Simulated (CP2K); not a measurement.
**MNDO run of C2H5BO (SMILES OB1CC1)**

What is the energy difference between two shapes of C2H5BO at MNDO? 

Program for the calculation: CP2K 2026.2.

2 further runs of the same task are left out: 1 that didn't finish, 1 set aside as unsound or not needed.

### 1 The system as given

C2H5BO: 9 atoms, total charge 0, spin state singlet. As SMILES, `OB1CC1`. The shape is that of a GFN2-xTB optimisation.

Bond lengths: O1–B2 1.326 Å, B2–C3 1.532 Å, B2–C4 1.540 Å, C3–C4 1.554 Å, O1–H5 0.959 Å, C3–H6 1.082 Å, C3–H7 1.080 Å, C4–H8 1.083 Å, C4–H9 1.082 Å. Some angles: O1–B2–C3 148.5°, O1–B2–C4 150.7°, C3–B2–C4 60.8°, B2–C3–C4 59.9°, B2–C4–C3 59.4°, B2–O1–H5 117.7°, B2–C3–H6 121.9°, B2–C3–H7 122.2°, C4–C3–H6 115.9°, C4–C3–H7 116.1°.

### 2 Energy and gradient at MNDO

molecule.pdb

```
HETATM    1 O    MOL A   1      -0.678   1.234  -1.476  1.00  0.00           O
HETATM    2 B    MOL A   1      -0.195   0.455  -0.518  1.00  0.00           B
HETATM    3 C    MOL A   1       0.973   0.088   0.403  1.00  0.00           C
HETATM    4 C    MOL A   1      -0.359  -0.708   0.478  1.00  0.00           C
HETATM    5 H    MOL A   1      -1.574   1.070  -1.775  1.00  0.00           H
HETATM    6 H    MOL A   1       1.833  -0.462   0.045  1.00  0.00           H
HETATM    7 H    MOL A   1       1.226   0.675   1.274  1.00  0.00           H
HETATM    8 H    MOL A   1      -0.307  -1.745   0.171  1.00  0.00           H
HETATM    9 H    MOL A   1      -0.919  -0.607   1.398  1.00  0.00           H
END
```

molecule.inp

```
&GLOBAL
 PROJECT_NAME molecule
 RUN_TYPE ENERGY_FORCE
 PRINT_LEVEL MEDIUM
&END GLOBAL

&FORCE_EVAL
 METHOD QUICKSTEP
 &DFT
  ! Quickstep
  &QS
   METHOD MNDO
   EPS_DEFAULT 1.0E-10
   &SE
    &COULOMB
     CUTOFF [angstrom] 50
     RC_RANGE [angstrom] 0
    &END COULOMB
    &EXCHANGE
     CUTOFF [angstrom] 50
     RC_RANGE [angstrom] 0
    &END EXCHANGE
   &END SE
  &END QS
  ! no periodic images
  &POISSON
   PERIODIC NONE
   POISSON_SOLVER ANALYTIC
  &END POISSON
  ! self-consistent field
  &SCF
   SCF_GUESS ATOMIC
   EPS_SCF 1.0E-06
   MAX_SCF 40
   &OT
    MINIMIZER DIIS
    PRECONDITIONER FULL_ALL
   &END OT
   &OUTER_SCF
    EPS_SCF 1.0E-06
    MAX_SCF 5
   &END OUTER_SCF
  &END SCF
  &PRINT
   &MOMENTS
    PERIODIC F
    REFERENCE COM
    MAX_MOMENT 1
   &END MOMENTS
   &MO_CUBES
    NLUMO 5
    NHOMO -1
    WRITE_CUBE F
   &END MO_CUBES
   &HIRSHFELD OFF
   &END HIRSHFELD
  &END PRINT
 &END DFT
 &SUBSYS
  ! vacuum box
  &CELL
   ABC 11.4 11 11.2
   PERIODIC NONE
  &END CELL
  &TOPOLOGY
   COORD_FILE_NAME molecule.pdb
   COORD_FILE_FORMAT PDB
   CONN_FILE_FORMAT OFF
   &CENTER_COORDINATES
   &END CENTER_COORDINATES
  &END TOPOLOGY
 &END SUBSYS
 &PRINT
  &FORCES ON
  &END FORCES
 &END PRINT
&END FORCE_EVAL
```

Started as:

```
OMP_NUM_THREADS=1 cp2k.psmp -i molecule.inp -o molecule.out
```

Log (excerpt; [...] marks lines left out):

```text
CP2K| version string:                                       CP2K version 2026.2
[...]
 GLOBAL| Method name                                                        CP2K
[...]
 GLOBAL| Run type                                                   ENERGY_FORCE
[...]
                             - Atoms:                                          9
[...]
                             - Spherical basis functions:                     21
[...]
 Number of electrons:                                                         22
[...]
     1 OT DIIS     0.15E+00    0.0     0.46270107       -21.2730418241 -2.13E+01
[...]
     4 OT DIIS     0.15E+00    0.0     0.00000031       -26.4477977498 -1.09E-10
  *** SCF run converged in     4 steps ***
  Core-core repulsion energy [eV]:                           1288.65288487807629
  Core Hamiltonian energy [eV]:                             -1130.80764767604978
  Two-electron integral energy [eV]:                        -1755.05282786495013
  Electronic energy [eV]:                                   -2008.33406160852496
  Total energy [eV]:                                         -719.68117673044856
  Atomic reference energy [eV]:                               717.30204323186160
  Heat of formation [kcal/mol]:                               -54.86412618951086
[...]
 SE_DIPOLE| Moment [Debye]          1.41758387       0.22031723       0.50931301
 SE_DIPOLE| Derivative [a.u.]       0.00000000       0.00000000       0.00000000
 *** WARNING in qs_scf_post_se.F:140 :: Printing of MO cube files not ***
 *** implemented for Semi-Empirical method.                           ***
 ENERGY| Total FORCE_EVAL ( QS ) energy [hartree]            -26.447797749807911
 FORCES| Atomic forces [hartree/bohr]
 FORCES|   Atom     x               y               z               |f|
 FORCES|      1 -5.53238042E-05 -5.26619733E-03  4.49953599E-03   6.92688380E-03
 FORCES|      2 -8.12783200E-03  1.44179903E-03 -5.03712890E-03   9.67021742E-03
 FORCES|      3 -4.02906470E-03  5.31039508E-03 -8.20529406E-03   1.05716843E-02
 FORCES|      4 -2.24036530E-03  4.76607890E-03 -6.49050358E-03   8.35831212E-03
 FORCES|      5  1.00778800E-02 -1.36226076E-03  6.47101201E-03   1.20537719E-02
 FORCES|      6  1.25777671E-02 -3.85527562E-03 -5.86398229E-03   1.44031130E-02
 FORCES|      7  5.29022316E-03  1.04631186E-02  9.79821543E-03   1.52796707E-02
 FORCES|      8 -3.15725558E-03 -1.21324956E-02 -4.72915137E-03   1.33989024E-02
 FORCES|      9 -1.03360289E-02  6.34837752E-04  9.55729678E-03   1.40917861E-02
 FORCES| Sum    -3.60822483E-16 -9.64506253E-16 -6.10622664E-16
 FORCES| Total atomic force                                       1.19721561E-15
[...]
```

Wall time 1.6 s (1 thread of Intel Xeon Platinum 8488C (Sapphire Rapids), shared host); peak memory 0.18 GiB.

### 3 The distorted shape

molecule.pdb: that of step 2 with these lines changed.

```diff
@@ -2,3 +2,3 @@
 HETATM    2 B    MOL A   1      -0.195   0.455  -0.518  1.00  0.00           B
-HETATM    3 C    MOL A   1       0.973   0.088   0.403  1.00  0.00           C
+HETATM    3 C    MOL A   1       1.106   0.167   0.396  1.00  0.00           C
 HETATM    4 C    MOL A   1      -0.359  -0.708   0.478  1.00  0.00           C
```

calc.inp

```
&GLOBAL
 PROJECT_NAME calc
 RUN_TYPE ENERGY_FORCE
 PRINT_LEVEL MEDIUM
&END GLOBAL

&FORCE_EVAL
 METHOD Quickstep
 &DFT
  CHARGE 0
  MULTIPLICITY 1
  &QS
   METHOD MNDO
   EPS_DEFAULT 1.0E-10
   &SE
    &COULOMB
     CUTOFF [angstrom] 50
     RC_RANGE [angstrom] 0
    &END COULOMB
    &EXCHANGE
     CUTOFF [angstrom] 50
     RC_RANGE [angstrom] 0
    &END EXCHANGE
   &END SE
  &END QS
  &POISSON
   PERIODIC NONE
   POISSON_SOLVER ANALYTIC
  &END POISSON
  ! SCF settings
  &SCF
   SCF_GUESS ATOMIC
   EPS_SCF 1.0E-06
   MAX_SCF 40
   &OT ON
    MINIMIZER DIIS
    PRECONDITIONER FULL_ALL
   &END OT
   &OUTER_SCF
    EPS_SCF 1.0E-06
    MAX_SCF 5
   &END OUTER_SCF
  &END SCF
  &PRINT
   &MOMENTS
    PERIODIC F
    REFERENCE COM
    MAX_MOMENT 1
   &END MOMENTS
   &MO_CUBES
    NLUMO 5
    NHOMO -1
    WRITE_CUBE F
   &END MO_CUBES
   &HIRSHFELD OFF
   &END HIRSHFELD
  &END PRINT
 &END DFT
 &SUBSYS
  &CELL
   ABC [angstrom] 11.4 11 11.2
   PERIODIC NONE
  &END CELL
  &TOPOLOGY
   COORD_FILE_NAME molecule.pdb
   COORD_FILE_FORMAT PDB
   CONN_FILE_FORMAT OFF
   &CENTER_COORDINATES
   &END CENTER_COORDINATES
  &END TOPOLOGY
 &END SUBSYS
 ! extra output
 &PRINT
  &FORCES ON
  &END FORCES
 &END PRINT
&END FORCE_EVAL
```

Started as:

```
OMP_NUM_THREADS=1 cp2k.psmp -i calc.inp > calc.out 2>&1
```

Log (excerpt; [...] marks lines left out):

```text
CP2K| version string:                                       CP2K version 2026.2
[...]
 GLOBAL| Method name                                                        CP2K
[...]
 GLOBAL| Run type                                                   ENERGY_FORCE
[...]
                             - Atoms:                                          9
[...]
                             - Spherical basis functions:                     21
[...]
 Number of electrons:                                                         22
[...]
     1 OT DIIS     0.15E+00    0.0     0.46551028       -21.2638707142 -2.13E+01
[...]
     4 OT DIIS     0.15E+00    0.0     0.00000056       -26.4260530925 -3.81E-10
  *** SCF run converged in     4 steps ***
  Core-core repulsion energy [eV]:                           1275.47031778545374
  Core Hamiltonian energy [eV]:                             -1130.59541943932413
  Two-electron integral energy [eV]:                        -1727.92874571746870
  Electronic energy [eV]:                                   -1994.55979229805848
  Total energy [eV]:                                         -719.08947451260474
  Atomic reference energy [eV]:                               717.30204323186160
  Heat of formation [kcal/mol]:                               -41.21914781159445
[...]
 ENERGY| Total FORCE_EVAL ( QS ) energy [hartree]            -26.426053092475861
 FORCES| Atomic forces [hartree/bohr]
 FORCES|   Atom     x               y               z               |f|
 FORCES|      1 -1.06359065E-03 -6.36416791E-03  5.01502669E-03   8.17216930E-03
 FORCES|      2  2.99362756E-02 -9.06958777E-03  2.36485378E-02   3.92134079E-02
 FORCES|      3 -1.43102942E-01 -2.67218024E-02 -4.86132029E-02   1.53478826E-01
 FORCES|      4  3.68644496E-02  3.59732989E-02 -1.59529128E-02   5.39218073E-02
 FORCES|      5  1.01906639E-02 -8.46200543E-04  6.05251102E-03   1.18827007E-02
 FORCES|      6  5.24145463E-02 -2.51180478E-02 -2.07137203E-02   6.17029918E-02
 FORCES|      7  1.96584636E-02  3.73269790E-02  4.73039461E-02   6.33831355E-02
 FORCES|      8  6.77665640E-04 -8.10289544E-03 -4.57734826E-03   9.33103758E-03
 FORCES|      9 -5.57553235E-03  2.92242397E-03  7.83716265E-03   1.00522754E-02
 FORCES| Sum     5.13478149E-16 -6.93889390E-17  1.28369537E-16
 FORCES| Total atomic force                                       5.33810240E-16
[...]
```

It took 1.9 s on 1 thread of Intel Xeon Platinum 8488C (Sapphire Rapids), shared host; peak memory 0.19 GiB.

### 4 What came out

At MNDO:

| quantity | value |
| --- | --- |
| first shape: total energy | -26.44780 Eh |
| first shape: dipole moment | 1.52 D |
| first shape: heat of formation at this unrelaxed shape | -54.9 kcal/mol |
| first shape: largest force on an atom | 0.786 eV/Å |
| distorted shape: total energy | -26.42605 Eh |
| distorted shape: dipole moment | 1.63 D |
| distorted shape: heat of formation at this unrelaxed shape | -41.2 kcal/mol |
| distorted shape: largest force on an atom | 7.892 eV/Å |
| energy change with the atoms displaced | 0.592 eV |

What this shows: With the atoms displaced the energy rises by 0.59 eV (13.6 kcal/mol). The first shape isn't relaxed at this level, so the change isn't measured from a minimum. The largest force (first shape) is 0.79 eV/Å: the shape isn't a stationary point for this species at this level.
